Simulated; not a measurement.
# TiC3: a trial structure relaxed, part 2 of 4

Where does TiC3 go from the start given, ReO3 type (Pm-3m, No. 221)?

DFT r2SCAN, scalar-relativistic, plane waves, PAW.

## (3) Rough relaxation on the coarse mesh (candidate A)

Contents of input.yaml:

```yaml
crystal:
  lattice:
    - [3.609860087, 0.0, 0.0]
    - [0.0, 3.609860087, 0.0]
    - [0.0, 0.0, 3.609860087]
  atoms:
    - { symbol: Ti, position: [0.0, 0.0, 0.0] }
    - { symbol: C, position: [0.5, 0.0, 0.0] }
    - { symbol: C, position: [0.0, 0.5, 0.0] }
    - { symbol: C, position: [0.0, 0.0, 0.5] }
basis:
  ecutwfc: 500
kpoints:
  mp_grid: { grid: [6, 6, 6] }
hamiltonian:
  xc: r2scan
scf:
  occupations: { method: gaussian, width: 0.1 }
  lower_state_search: "off"
output:
  forces: true
  stress: true
  eigenvalues: true
relax:
  adjacent_minimum: "off"
  f_tol: 0.04
  max_steps: 70
  cell: { stress_tol: 0.4 }
```

The run is started by

```sh
$ dft run input.yaml --threads 1 --pin off --max-ram 2560MiB --backend cpu --events-out ev --progress --plain --runs-dir out
```

Standard output:

```text
Warning: RAYON_NUM_THREADS=1 ignored (pool sized by the plan → 1); use --threads N
Engine: dft, x86_64-unknown-linux-gnu
Pseudopotentials: kind: paw
Pseudopotential: Ti, paw, valence charge 12, recommended cutoff 500 eV (meta_gga), Ti.paw
Pseudopotential: C, paw, valence charge 4, recommended cutoff 500 eV (meta_gga), C.paw
Functional definition: r2SCAN
  parameter k0 = 0.174
  parameter k1 = 0.065
  parameter a1 = 4.9479
  exchange = r2scan_x(k0 = k0, k1 = k1, a1 = a1)
  correlation = r2scan_c
Crystal: 4 atoms, lattice volume = 47.040 Å³
Basis set: ecut = 500 eV, 1213 PW (Γ), exchange–correlation on 108×108×108 points (64 copies of the dense FFT grid, shifted against one another)
Bands: 16, of which v1, the nominal top of the filled ones, is band 12 counted from 1 (11 counted from 0)
Symmetry: 48 space group operations
Space group: Pm-3m (ITA 221), of the structure as read, at distance tolerance 3.6e-5 Å
k-points: 20 of 216
Non-local potential: Ti, projectors of the file, l = 0: 3, l = 1: 2, l = 2: 3, l = 3: 1
Non-local potential: C, projectors of the file, l = 0: 2, l = 1: 2, l = 2: 1
PAW form: soft (Blöchl's): semilocal exchange-correlation on the pseudo side does not see the compensation charge
PAW frozen core: Ti, regenerated for the run's functional (the file was generated under x = pbe(κ = 0.804, μ = 0.2195149727645171), c = pbe(β = 0.06672455060314922))
PAW frozen core: C, regenerated for the run's functional (the file was generated under x = pbe(κ = 0.804, μ = 0.2195149727645171), c = pbe(β = 0.06672455060314922))
PAW one-centre angular grid: Ti, 590 points (default); XC on 160 Gauss nodes
PAW one-centre angular grid: C, 302 points (default); XC on 239 of its mesh's 2573 points in the sphere
Initial density: superposition of atomic densities (neutral atoms: chi_scale 0, normalization atom), corrected by the library's trained network
Initial wavefunctions: pseudopotential atomic-orbital guess
Functional: x = r2scan, c = r2scan; τ floored in thin density (d = 2e-4 eV/Å³)
SCF iter   1: F=-3245.929667 eV  HF=-3245.852552 eV  |F-HF|=7.71e-2  |Δ(HF+E_count)|=         —  Δρ=1.07e-2  dr2=4.68e-2  dr2_τ=2.05e-1  ethr=1.77e-3  ⟨swp⟩=4.5  Hψ=1631  notcnv=0
preconditioner: auto → none  [insulator: Δε(μ)=0.331 eV  Ē_g=7.413 eV  σ=0.100 eV  W_gap=0.95  n_scr=6 (ndim 8)  ℏωp=21.7 eV  f_vac=0.078  D(μ)=0.28/eV (n_scr^D=0)  ε∞_Penn≈9.5]
SCF iter   2: F=-3245.946336 eV  HF=-3245.960813 eV  |F-HF|=1.45e-2  |Δ(HF+E_count)|=   1.08e-1  Δρ=6.82e-3  dr2=2.16e-2  dr2_τ=2.18e-3  ethr=1.95e-4  ⟨swp⟩=2.0  Hψ=877  notcnv=0  defer=3
SCF iter   3: F=-3245.957589 eV  HF=-3245.957939 eV  |F-HF|=3.50e-4  |Δ(HF+E_count)|=   2.87e-3  Δρ=2.61e-3  dr2=2.25e-3  dr2_τ=2.64e-4  ethr=8.99e-5  ⟨swp⟩=2.1  Hψ=610  notcnv=0  defer=3
SCF iter   4: F=-3245.958777 eV  HF=-3245.958578 eV  |F-HF|=1.99e-4  |Δ(HF+E_count)|=   6.39e-4  Δρ=1.01e-3  dr2=1.75e-4  dr2_τ=2.16e-5  ethr=9.37e-6  ⟨swp⟩=2.0  Hψ=527  notcnv=0  defer=3
SCF iter   5: F=-3245.958834 eV  HF=-3245.958827 eV  |F-HF|=7.36e-6  |Δ(HF+E_count)|=   2.49e-4  Δρ=1.72e-4  dr2=4.62e-6  dr2_τ=6.11e-7  ethr=7.29e-7  ⟨swp⟩=2.1  Hψ=567  notcnv=0  defer=3
SCF iter   6: F=-3245.958833 eV  HF=-3245.958833 eV  |F-HF|=1.31e-7  |Δ(HF+E_count)|=   6.55e-6  Δρ=3.14e-5  dr2=1.49e-7  dr2_τ=1.07e-8  ethr=1.92e-8  ⟨swp⟩=2.0  Hψ=486  notcnv=0  defer=3
SCF iter   7: F=-3245.958833 eV  HF=-3245.958833 eV  |F-HF|=4.98e-10  |Δ(HF+E_count)|=   1.68e-7  Δρ=3.69e-6  dr2=2.76e-9  dr2_τ=2.66e-10  ethr=4.17e-10  ⟨swp⟩=5.5  Hψ=1352  notcnv=0
SCF 1 converged in 7 iterations: F = -3245.958833 eV  dr2 = 2.76e-9
relax step   1: F+E_penalty+E_count = -3245.95883334 eV  Δ(F+E_penalty+E_count) = +0.000e0 eV  max|allowed force component| = 1.481e-30 eV/Å  Δτ_max = 0.0000 Å  P = +50.682 GPa  Ω = 47.040 Å³  (7 SCF iters, dr2 threshold 1.00e-7 eV, accepted)
Crystal: 4 atoms, lattice volume = 54.174 Å³
Basis set: ecut = 500 eV, 1357 PW (Γ), exchange–correlation on 108×108×108 points (64 copies of the dense FFT grid, shifted against one another)
Initial density: handed on by an earlier stage of this run
Initial wavefunctions: those handed on with the density
iter 1 solved again at ethr=1.65e-3 eV; its pass at ethr=3.10e-3 eV (dr2=3.96e-1 eV) is discarded
SCF iter   1: F=-3247.292716 eV  HF=-3247.231820 eV  |F-HF|=6.09e-2  |Δ(HF+E_count)|=         —  Δρ=2.02e-2  dr2=4.14e-1  dr2_τ=3.93e-1  ethr=1.65e-3  ⟨swp⟩=1.0  Hψ=2471  notcnv=0
preconditioner: auto → LDOS  [metal: Δε(μ)=0.023 eV  Ē_g=6.744 eV  σ=0.100 eV  W_gap=0.13  n_scr=18 (ndim 8)  ℏωp=20.2 eV  f_vac=0.110  D(μ)=2.01/eV (n_scr^D=18)  β→1.0]
SCF iter   2: F=-3247.454741 eV  HF=-3247.550859 eV  |F-HF|=9.61e-2  |Δ(HF+E_count)|=   3.19e-1  Δρ=1.51e-2  dr2=1.25e-1  dr2_τ=1.77e-2  ethr=1.65e-3  ⟨swp⟩=2.1  Hψ=643  notcnv=0
SCF iter   3: F=-3247.538247 eV  HF=-3247.539553 eV  |F-HF|=1.31e-3  |Δ(HF+E_count)|=   1.13e-2  Δρ=2.46e-3  dr2=3.79e-3  dr2_τ=3.00e-4  ethr=5.23e-4  ⟨swp⟩=2.5  Hψ=733  notcnv=0
SCF iter   4: F=-3247.539519 eV  HF=-3247.539787 eV  |F-HF|=2.67e-4  |Δ(HF+E_count)|=   2.33e-4  Δρ=8.66e-4  dr2=3.59e-4  dr2_τ=2.08e-5  ethr=1.58e-5  ⟨swp⟩=2.0  Hψ=593  notcnv=0
SCF iter   5: F=-3247.539737 eV  HF=-3247.539753 eV  |F-HF|=1.57e-5  |Δ(HF+E_count)|=   3.39e-5  Δρ=2.13e-4  dr2=2.53e-5  dr2_τ=5.20e-7  ethr=1.50e-6  ⟨swp⟩=2.5  Hψ=517  notcnv=0
SCF iter   6: F=-3247.539752 eV  HF=-3247.539753 eV  |F-HF|=3.61e-7  |Δ(HF+E_count)|=   3.36e-8  Δρ=3.48e-5  dr2=6.51e-7  dr2_τ=1.19e-8  ethr=1.05e-7  ⟨swp⟩=2.1  Hψ=464  notcnv=0
SCF iter   7: F=-3247.539753 eV  HF=-3247.539753 eV  |F-HF|=2.79e-9  |Δ(HF+E_count)|=   1.17e-8  Δρ=3.53e-6  dr2=6.48e-9  dr2_τ=1.13e-10  ethr=1.67e-9  ⟨swp⟩=5.3  Hψ=1464  notcnv=0
SCF 2 converged in 7 iterations: F = -3247.539753 eV  dr2 = 6.48e-9
relax step   2: F+E_penalty+E_count = -3247.53975255 eV  Δ(F+E_penalty+E_count) = -1.581e0 eV  max|allowed force component| = 2.777e-30 eV/Å  Δτ_max = 0.0000 Å  P = +23.394 GPa  Ω = 54.174 Å³  energy of the carried Pulay correction = -2.221e-3 eV  (7 SCF iters, dr2 threshold 4.00e-7 eV, accepted)
Crystal: 4 atoms, lattice volume = 62.232 Å³
Basis set: ecut = 500 eV, 1575 PW (Γ), exchange–correlation on 108×108×108 points (64 copies of the dense FFT grid, shifted against one another)
iter 1 solved again at ethr=1.28e-3 eV; its pass at ethr=3.10e-3 eV (dr2=3.07e-1 eV) is discarded
SCF iter   1: F=-3248.067974 eV  HF=-3247.956610 eV  |F-HF|=1.11e-1  |Δ(HF+E_count)|=         —  Δρ=1.74e-2  dr2=3.11e-1  dr2_τ=3.26e-1  ethr=1.28e-3  ⟨swp⟩=1.0  Hψ=2514  notcnv=0
preconditioner: auto → LDOS  [metal: Δε(μ)=0.062 eV  Ē_g=6.321 eV  σ=0.100 eV  W_gap=0.33  n_scr=18 (ndim 8)  ℏωp=18.8 eV  f_vac=0.130  D(μ)=3.61/eV (n_scr^D=32)  β→1.0]
SCF iter   2: F=-3248.255694 eV  HF=-3248.251481 eV  |F-HF|=4.21e-3  |Δ(HF+E_count)|=   2.95e-1  Δρ=6.02e-3  dr2=1.45e-2  dr2_τ=7.19e-3  ethr=1.28e-3  ⟨swp⟩=2.0  Hψ=642  notcnv=0
SCF iter   3: F=-3248.257868 eV  HF=-3248.261906 eV  |F-HF|=4.04e-3  |Δ(HF+E_count)|=   1.04e-2  Δρ=2.71e-3  dr2=5.54e-3  dr2_τ=3.28e-4  ethr=6.05e-5  ⟨swp⟩=2.0  Hψ=704  notcnv=0
SCF iter   4: F=-3248.261276 eV  HF=-3248.261353 eV  |F-HF|=7.78e-5  |Δ(HF+E_count)|=   5.53e-4  Δρ=4.66e-4  dr2=2.40e-4  dr2_τ=9.29e-6  ethr=2.31e-5  ⟨swp⟩=2.6  Hψ=586  notcnv=0
SCF iter   5: F=-3248.261373 eV  HF=-3248.261376 eV  |F-HF|=2.42e-6  |Δ(HF+E_count)|=   2.24e-5  Δρ=1.32e-4  dr2=1.27e-5  dr2_τ=3.61e-7  ethr=9.99e-7  ⟨swp⟩=2.5  Hψ=494  notcnv=0
SCF iter   6: F=-3248.261377 eV  HF=-3248.261378 eV  |F-HF|=4.74e-7  |Δ(HF+E_count)|=   2.21e-6  Δρ=3.52e-5  dr2=9.42e-7  dr2_τ=1.13e-8  ethr=5.28e-8  ⟨swp⟩=2.2  Hψ=439  notcnv=0
SCF iter   7: F=-3248.261378 eV  HF=-3248.261378 eV  |F-HF|=3.37e-8  |Δ(HF+E_count)|=   1.79e-8  Δρ=1.19e-5  dr2=7.98e-8  dr2_τ=1.85e-9  ethr=1.67e-9  ⟨swp⟩=5.0  Hψ=1413  notcnv=0
SCF 3 converged in 7 iterations: F = -3248.261378 eV  dr2 = 7.98e-8
relax step   3: F+E_penalty+E_count = -3248.26137785 eV  Δ(F+E_penalty+E_count) = -7.216e-1 eV  max|allowed force component| = 7.626e-30 eV/Å  Δτ_max = 0.0000 Å  P = +6.690 GPa  Ω = 62.232 Å³  energy of the carried Pulay correction = -4.385e-3 eV  (7 SCF iters, dr2 threshold 4.00e-7 eV, accepted)
Crystal: 4 atoms, lattice volume = 67.092 Å³
Basis set: ecut = 500 eV, 1743 PW (Γ), exchange–correlation on 108×108×108 points (64 copies of the dense FFT grid, shifted against one another)
iter 1 solved again at ethr=3.81e-4 eV; its pass at ethr=3.10e-3 eV (dr2=9.14e-2 eV) is discarded
SCF iter   1: F=-3248.283641 eV  HF=-3248.248913 eV  |F-HF|=3.47e-2  |Δ(HF+E_count)|=         —  Δρ=8.19e-3  dr2=9.18e-2  dr2_τ=8.84e-2  ethr=3.81e-4  ⟨swp⟩=1.0  Hψ=2474  notcnv=0
preconditioner: auto → LDOS  [insulator: Δε(μ)=0.216 eV  Ē_g=6.170 eV  σ=0.100 eV  W_gap=0.75  n_scr=18 (ndim 8)  ℏωp=18.1 eV  f_vac=0.119  D(μ)=1.80/eV (n_scr^D=18)  ε∞_Penn≈9.6  β→1.0]
SCF iter   2: F=-3248.329019 eV  HF=-3248.342285 eV  |F-HF|=1.33e-2  |Δ(HF+E_count)|=   9.34e-2  Δρ=4.89e-3  dr2=1.73e-2  dr2_τ=3.26e-3  ethr=3.81e-4  ⟨swp⟩=2.0  Hψ=642  notcnv=0
SCF iter   3: F=-3248.340607 eV  HF=-3248.341000 eV  |F-HF|=3.93e-4  |Δ(HF+E_count)|=   1.28e-3  Δρ=1.11e-3  dr2=8.68e-4  dr2_τ=9.38e-5  ethr=7.20e-5  ⟨swp⟩=2.9  Hψ=647  notcnv=0
SCF iter   4: F=-3248.341009 eV  HF=-3248.341029 eV  |F-HF|=2.01e-5  |Δ(HF+E_count)|=   2.89e-5  Δρ=3.11e-4  dr2=5.38e-5  dr2_τ=4.52e-6  ethr=3.62e-6  ⟨swp⟩=2.0  Hψ=609  notcnv=0
SCF iter   5: F=-3248.341039 eV  HF=-3248.341039 eV  |F-HF|=5.94e-7  |Δ(HF+E_count)|=   1.02e-5  Δρ=5.97e-5  dr2=1.89e-6  dr2_τ=5.89e-8  ethr=2.24e-7  ⟨swp⟩=2.4  Hψ=498  notcnv=0
SCF iter   6: F=-3248.341040 eV  HF=-3248.341040 eV  |F-HF|=4.32e-9  |Δ(HF+E_count)|=   3.53e-7  Δρ=4.31e-6  dr2=7.67e-9  dr2_τ=5.08e-10  ethr=1.67e-9  ⟨swp⟩=6.3  Hψ=1589  notcnv=0
SCF 4 converged in 6 iterations: F = -3248.341040 eV  dr2 = 7.67e-9
relax step   4: F+E_penalty+E_count = -3248.34103983 eV  Δ(F+E_penalty+E_count) = -7.966e-2 eV  max|allowed force component| = 2.219e-31 eV/Å  Δτ_max = 0.0000 Å  P = -1.081 GPa  Ω = 67.092 Å³  energy of the carried Pulay correction = -5.545e-3 eV  (6 SCF iters, dr2 threshold 4.00e-7 eV, accepted)
Crystal: 4 atoms, lattice volume = 66.371 Å³
iter 1 solved again at ethr=9.12e-6 eV; its pass at ethr=3.10e-3 eV (dr2=2.19e-3 eV) is discarded
SCF iter   1: F=-3248.342573 eV  HF=-3248.341774 eV  |F-HF|=7.99e-4  |Δ(HF+E_count)|=         —  Δρ=1.17e-3  dr2=1.84e-3  dr2_τ=1.72e-3  ethr=9.12e-6  ⟨swp⟩=2.1  Hψ=2343  notcnv=0
preconditioner: auto → LDOS  [insulator: Δε(μ)=0.227 eV  Ē_g=6.261 eV  σ=0.100 eV  W_gap=0.74  n_scr=18 (ndim 8)  ℏωp=18.2 eV  f_vac=0.099  D(μ)=1.77/eV (n_scr^D=6)  ε∞_Penn≈9.5  β→1.0]
SCF iter   2: F=-3248.343541 eV  HF=-3248.343769 eV  |F-HF|=2.28e-4  |Δ(HF+E_count)|=   1.99e-3  Δρ=6.49e-4  dr2=2.98e-4  dr2_τ=6.03e-5  ethr=7.66e-6  ⟨swp⟩=2.0  Hψ=562  notcnv=0
SCF iter   3: F=-3248.343744 eV  HF=-3248.343749 eV  |F-HF|=5.09e-6  |Δ(HF+E_count)|=   1.96e-5  Δρ=1.39e-4  dr2=1.30e-5  dr2_τ=1.52e-6  ethr=1.24e-6  ⟨swp⟩=2.9  Hψ=558  notcnv=0
SCF iter   4: F=-3248.343750 eV  HF=-3248.343750 eV  |F-HF|=7.88e-8  |Δ(HF+E_count)|=   1.08e-6  Δρ=3.51e-5  dr2=7.12e-7  dr2_τ=5.32e-8  ethr=5.43e-8  ⟨swp⟩=2.5  Hψ=555  notcnv=0
SCF iter   5: F=-3248.343750 eV  HF=-3248.343750 eV  |F-HF|=1.55e-9  |Δ(HF+E_count)|=   2.28e-7  Δρ=5.74e-6  dr2=1.55e-8  dr2_τ=6.99e-10  ethr=1.67e-9  ⟨swp⟩=5.3  Hψ=1455  notcnv=0
SCF 5 converged in 5 iterations: F = -3248.343750 eV  dr2 = 1.55e-8
relax step   5: F+E_penalty+E_count = -3248.34375033 eV  Δ(F+E_penalty+E_count) = -2.711e-3 eV  max|allowed force component| = 5.958e-31 eV/Å  Δτ_max = 0.0000 Å  P = -0.043 GPa  Ω = 66.371 Å³  energy of the carried Pulay correction = -5.379e-3 eV  (5 SCF iters, dr2 threshold 4.00e-7 eV, accepted)
Basis set: ecut = 500 eV, 1743 PW (Γ), exchange–correlation on 120×120×120 points (64 copies of the dense FFT grid, shifted against one another)
Initial wavefunctions: pseudopotential atomic-orbital guess (no wavefunctions were taken with the density)
iter 1 solved again at ethr=3.96e-7 eV; its pass at ethr=3.10e-3 eV (dr2=9.50e-5 eV) is discarded
SCF iter   1: F=-3248.362834 eV  HF=-3248.362127 eV  |F-HF|=7.07e-4  |Δ(HF+E_count)|=         —  Δρ=7.77e-4  dr2=4.88e-5  dr2_τ=1.92e-4  ethr=3.96e-7  ⟨swp⟩=3.0  Hψ=2401  notcnv=0
preconditioner: auto → LDOS  [insulator: Δε(μ)=0.227 eV  Ē_g=6.252 eV  σ=0.100 eV  W_gap=0.74  n_scr=18 (ndim 8)  ℏωp=18.2 eV  f_vac=0.103  D(μ)=1.77/eV (n_scr^D=18)  ε∞_Penn≈9.5  β→1.0]
SCF iter   2: F=-3248.362844 eV  HF=-3248.362861 eV  |F-HF|=1.74e-5  |Δ(HF+E_count)|=   7.34e-4  Δρ=1.69e-4  dr2=1.92e-5  dr2_τ=1.96e-6  ethr=2.03e-7  ⟨swp⟩=2.0  Hψ=643  notcnv=0
SCF iter   3: F=-3248.362855 eV  HF=-3248.362857 eV  |F-HF|=2.09e-6  |Δ(HF+E_count)|=   4.12e-6  Δρ=6.68e-5  dr2=2.54e-6  dr2_τ=5.31e-7  ethr=7.98e-8  ⟨swp⟩=2.0  Hψ=631  notcnv=0
SCF iter   4: F=-3248.362862 eV  HF=-3248.362862 eV  |F-HF|=1.07e-7  |Δ(HF+E_count)|=   4.54e-6  Δρ=1.59e-5  dr2=1.35e-7  dr2_τ=3.42e-9  ethr=1.06e-8  ⟨swp⟩=2.3  Hψ=480  notcnv=0
SCF iter   5: F=-3248.362862 eV  HF=-3248.362862 eV  |F-HF|=2.45e-9  |Δ(HF+E_count)|=   1.02e-8  Δρ=2.62e-6  dr2=3.58e-9  dr2_τ=9.21e-11  ethr=5.62e-10  ⟨swp⟩=2.3  Hψ=556  notcnv=0
SCF iter   6: F=-3248.362862 eV  HF=-3248.362862 eV  |F-HF|=4.18e-11  |Δ(HF+E_count)|=  1.91e-10  Δρ=3.31e-7  dr2=5.67e-11  dr2_τ=1.23e-12  ethr=1.07e-11  ⟨swp⟩=4.2  Hψ=1028  notcnv=0
SCF 6 converged in 6 iterations: F = -3248.362862 eV  dr2 = 5.67e-11
relax step   6: F+E_penalty+E_count = -3248.36286185 eV  Δ(F+E_penalty+E_count) = -1.911e-2 eV  max|allowed force component| = 1.282e-30 eV/Å  Δτ_max = 0.0000 Å  P = +0.319 GPa  Ω = 66.371 Å³  stress off target by 3.19e-1 GPa  SCF on the basis re-selected at this cell (its energy is not comparable with the rows above)  (6 SCF iters)
basis re-selected at this cell: Δ(F+E_penalty+E_count) = -1.911e-2 eV, ΔP = +0.362 GPa vs the last step (what re-selecting the basis moved, of the pressure what is left beyond the Pulay correction that the steps carried, after the strain that the cell walked since its last selection, with what the two solves' SCF thresholds leave and, on support functions, any second-order correction that the steps lacked; it is no measure of the basis error at this ecutwfc). The dense FFT grid was sized anew with the basis: this SCF ran on 30×30×30 points, the steps before it on 27×27×27, so part of this shift can come from that change (see relax.cell in the input reference). This SCF's stress stands 3.19e-1 GPa from its target on what of the cell is left free (relax.cell.stress_tol is 4.00e-1 GPa) and its largest allowed force component is 1.28e-30 eV/Å (relax.f_tol is 4.00e-2 eV/Å): within both
SCF converged after 6 iterations
Free energy (F): -3248.362862 eV
Harris-Foulkes:  -3248.362862 eV  (|F-HF|=4.18e-11)
Internal energy: -3248.354004 eV  (E = F + TS)
E sigma→0 (E₀):  -3248.358433 eV
Entropy (-TS):   -0.008858 eV (-2.214 meV/atom)
Fermi energy:    3.214893 eV
--- Per-component energies (eV) ---
  E_band       = -303.797711
  E_kinetic    = 509.037357
  E_local      = -1885.019003  (includes V_loc(G=0)·N_el)
  E_nonlocal   = 88.043299
  E_hartree    = 736.767523
  E_xc         = -224.775659
  E_vxc        = -314.903557  (∫ρ·V_xc dr)
  E_paw        = -1354.778243  (= ΣΔE_a)
  E_vpaw       = -194.136351  (= ΣTr[D̂ρ^β])
  E_aug_tail   = 0.000088  (compensation charges beyond the density's cutoff)
  E_vtau       = 19.645149  (kinetic-family band-sum trace: ∫τ·v_τ [+ j·A + Jᵃ·Aᵃ] dr)
  E_ewald      = -1117.301587
  E_core_change = -0.327778  (= ΣΔE_core)
  E_smearing   = -0.008858  (= −TS)
  E_closure    = 0.000000  (closes the sum)
  Σ components = -3248.362862   (vs F -3248.362862, Δ=0.00e0)
--- Forces (eV/Å), atoms counted from 1 ---
  atom   1  Ti     0.00000000    -0.00000000     0.00000000
  atom   2  C     -0.00000000    -0.00000000    -0.00000000
  atom   3  C     -0.00000000    -0.00000000     0.00000000
  atom   4  C      0.00000000     0.00000000     0.00000000
  max |Σ_I F_I| component: 3.29e-30 eV/Å
--- Stress (GPa, compression-positive) ---
        0.319002      -0.000000      -0.000000
       -0.000000       0.319002      -0.000000
       -0.000000      -0.000000       0.319002
  P = ⅓ Tr σ = 0.3190 GPa (3.190 kbar)
--- Band table (eV; the first three rows and the last of 20) ---
  k-point 0: bands = ["-54.0053", "-29.3448", "-29.3448", "-29.3448", "-8.0896", "-5.5024", "-5.5024", "1.8268", "1.8268", "1.8268", "4.9880", "4.9880", "4.9880", "5.9863", "5.9863", "5.9863"]
  k-point 1: bands = ["-54.0053", "-29.3496", "-29.3442", "-29.3442", "-7.9160", "-5.5086", "-5.4813", "1.5113", "1.9049", "1.9049", "4.2719", "4.2719", "4.8110", "5.0912", "5.7203", "5.7203"]
  k-point 2: bands = ["-54.0052", "-29.3593", "-29.3431", "-29.3431", "-7.5139", "-5.5602", "-5.4384", "0.9050", "2.1513", "2.1513", "3.3118", "3.3118", "3.9101", "4.4822", "5.7087", "5.7087"]
  k-point 19: bands = ["-54.0048", "-29.3590", "-29.3590", "-29.3590", "-5.1609", "-5.1609", "-5.1609", "-0.1450", "0.3610", "0.3610", "0.3610", "0.8793", "0.8793", "6.8022", "6.8022", "6.8022"]
--- Relaxed structure (5 steps of the walk, 5 accepted, 1 SCFs on fresh bases) ---
  F+E_penalty+E_count = -3248.36286185 eV   max|allowed force component| = 1.282e-30 eV/Å   (the final SCF, on the basis selected at the relaxed cell)
  cell:  # Å, volume = 66.3712 Å³
    - [4.048801885284725, -3.579019813319613e-33, -1.7975346147614202e-33]
    - [-3.579019813319613e-33, 4.048801885284725, 0.0]
    - [-3.59506922952284e-33, 2.5679065925163143e-34, 4.048801885284725]
  atoms:
    - { symbol: Ti, position: [-4.168119353082627e-37, -1.0420298382484374e-37, 3.473432794221438e-38] }
    - { symbol: C, position: [0.5, 1.7367163971146585e-37, 3.473432794229317e-38] }
    - { symbol: C, position: [6.946865588441528e-37, 0.5, 1.7367163971189328e-37] }
    - { symbol: C, position: [1.3893731176712e-37, -1.7367163971331006e-37, 0.5] }
```

Run time: 37 s. Hardware: 1 thread of AMD EPYC 7R43 (Zen 3), shared host; peak memory 0.51 GiB.

The steps of the relaxation:

```
step  energy from step 1 (eV/cell)  largest force component (eV/Å)  pressure (GPa)  volume (Å³)
   1                        0.0000                          0.0000           50.68        47.04
   2                       -1.5809                          0.0000           23.39        54.17
   3                       -2.3025                          0.0000            6.69        62.23
   4                       -2.3822                          0.0000           -1.08        67.09
   5                       -2.3849                          0.0000           -0.04        66.37
   6                       -2.4040                          0.0000            0.32        66.37
```

Step 1 is the start. Step 6 repeats the geometry before it on a plane-wave basis chosen anew for that cell, so its energy need not be comparable with the rows above.

|  | before | after | change |
| --- | --- | --- | --- |
| a (Å) | 3.610 | 4.049 | +12.2 % |
| b (Å) | 3.610 | 4.049 | +12.2 % |
| c (Å) | 3.610 | 4.049 | +12.2 % |
| volume (Å³/atom) | 11.76 | 16.59 | +41.1 % |
| shortest distance (Å) | 1.805 | 2.024 | +12.2 % |
| space group (0.01 Å) | Pm-3m | Pm-3m | same |

Forces and stress were held to the start's 48 operations: a distortion of lower symmetry was not tested.

(Continued in part 3 of 4.)
